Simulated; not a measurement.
# Cd3Ni: a trial structure relaxed

Aim: relax Cd3Ni from this start, BiF3 (D0_3) type (Fm-3m, No. 225), and see where it ends.

Program: an electronic-structure code. Level of theory: DFT PBE, scalar-relativistic, plane waves, PAW. These are calculated values, not measurements.

1 further run of the same task is left out (it didn't finish).

**1. The starting structure**

Symmetry: Fm-3m, No. 225, cubic system. The conventional cell has a = 6.787 Å, b = 6.787 Å, c = 6.787 Å, α = 90.00°, β = 90.00°, γ = 90.00°. Around Cd (site symmetry m-3m) lie 8 Cd at 2.94 Å. Cd (site symmetry -43m) is surrounded by 4 Cd at 2.94 Å and 4 Ni at 2.94 Å. Around Ni (site symmetry m-3m) lie 8 Cd at 2.94 Å.

Structure file:

```cif
data_structure
_symmetry_space_group_name_H-M 'P 1'
_symmetry_Int_Tables_number 1
_cell_length_a 4.7989
_cell_length_b 4.7989
_cell_length_c 4.7989
_cell_angle_alpha 60.000
_cell_angle_beta 60.000
_cell_angle_gamma 60.000
_cell_volume 78.15
loop_
_atom_site_label
_atom_site_type_symbol
_atom_site_fract_x
_atom_site_fract_y
_atom_site_fract_z
_atom_site_occupancy
Cd1 Cd 0.50000 0.50000 0.50000 1
Cd2 Cd 0.25000 0.25000 0.25000 1
Cd3 Cd 0.75000 0.75000 0.75000 1
Ni1 Ni 0.00000 0.00000 0.00000 1
```

**2. Probe: one point at the start**

The input, input.yaml:

```yaml
crystal:
  lattice:
    - [0.0, 3.3933474584, 3.3933474584]
    - [3.3933474584, 0.0, 3.3933474584]
    - [3.3933474584, 3.3933474584, 0.0]
  atoms:
    - { symbol: Cd, position: [0.5, 0.5, 0.5] }
    - { symbol: Cd, position: [0.25, 0.25, 0.25] }
    - { symbol: Cd, position: [0.75, 0.75, 0.75] }
    - { symbol: Ni, position: [0.0, 0.0, 0.0], spin: 2.0 }
basis:
  ecutwfc: 420
kpoints:
  mp_grid: { grid: [6, 6, 6] }
hamiltonian:
  xc: pbe
scf:
  occupations: { method: gaussian, width: 0.1 }
  lower_state_search: "off"
output:
  forces: true
  stress: true
  eigenvalues: true
  populations: true
magnetization:
  spin_polarized: true
```

Started as:

```sh
> dft run input.yaml --threads 1 --pin off --max-ram 2560MiB --backend cpu --events-out ev --progress --plain --runs-dir out
```

The log of the run, shortened:

```text
Warning: RAYON_NUM_THREADS=1 ignored (pool sized by the plan → 1); use --threads N
[...]
Pseudopotentials: kind: paw
Pseudopotential: Cd, paw, valence charge 20, recommended cutoff 420 eV (normal), Cd.paw
Pseudopotential: Ni, paw, valence charge 18, recommended cutoff 420 eV (normal), Ni.paw
Functional definition: PBE
[...]
Crystal: 4 atoms, lattice volume = 78.147 Å³
Basis set: ecut = 420 eV, 1471 PW (Γ), exchange–correlation on 72×72×72 points (8 copies of the dense FFT grid, shifted against one another)
Bands: 48, of which v1, the nominal top of the filled ones, is band 39 counted from 1 (38 counted from 0)
Symmetry: 48 space group operations
Space group: Fm-3m (ITA 225), of the structure as read, at distance tolerance 4.3e-5 Å
Magnetic group: BNS 225.116 (UNI 1618), of the structure as read, at distance tolerance 4.3e-5 Å
k-points: 16 of 216
[...]
WARN: the starting moments were not kept: the SCF closed with an absolute magnetisation of 3.5e-6 μB, where they sum to 2 μB in size (1 site). That is at most 0.1 of that sum. Measured as dr2_m measures the in/out step, that magnetisation stands 4.1e-12 eV from none, at or under the [...]
Free energy (F): -30602.599324 eV
[...]
E sigma→0 (E₀):  -30602.594179 eV
Entropy (-TS):   -0.010292 eV (-2.573 meV/atom)
Fermi energy:    14.342268 eV
[...]
--- Forces (eV/Å), atoms counted from 1 ---
  atom   1  Cd     0.00000000     0.00000000     0.00000000
  atom   2  Cd    -0.00000000    -0.00000000     0.00000000
  atom   3  Cd    -0.00000000    -0.00000000    -0.00000000
  atom   4  Ni     0.00000000     0.00000000     0.00000000
[...]
--- Stress (GPa, compression-positive) ---
       -4.409644       0.000000      -0.000000
        0.000000      -4.409644       0.000000
       -0.000000       0.000000      -4.409644
  P = ⅓ Tr σ = -4.4096 GPa (-44.096 kbar)
--- Band table (eV; the first three rows and the last of 32) ---
[...]
--- Löwdin populations: 4 sites ---
  site symbol       q [e]    m [muB]
     0     Cd     19.3588     0.0000
     1     Cd     19.3328    -0.0000
     2     Cd     19.3328    -0.0000
     3     Ni     18.2508     0.0000
  spilling = 0.022113 (of n_electrons = 78.000000)
```

It took 15 s on 1 thread of Arm Neoverse V1, shared host; peak memory 0.4 GiB.

Site by site:

| atom | Löwdin electrons |
| --- | --- |
| Cd1 | 19.36 |
| Cd2 | 19.33 |
| Cd3 | 19.33 |
| Ni4 | 18.25 |

The Löwdin counts miss 1.73 of the 78 electrons, which the atomic orbitals do not span, so they are no charges.

From the probe: pressure -4.4 GPa, largest force 0.00 eV/Å, gap on this mesh none (metal). With stress or forces this large, a rough relaxation on a coarse mesh goes ahead of the careful one.

(Part 1 of 3 ends here.)
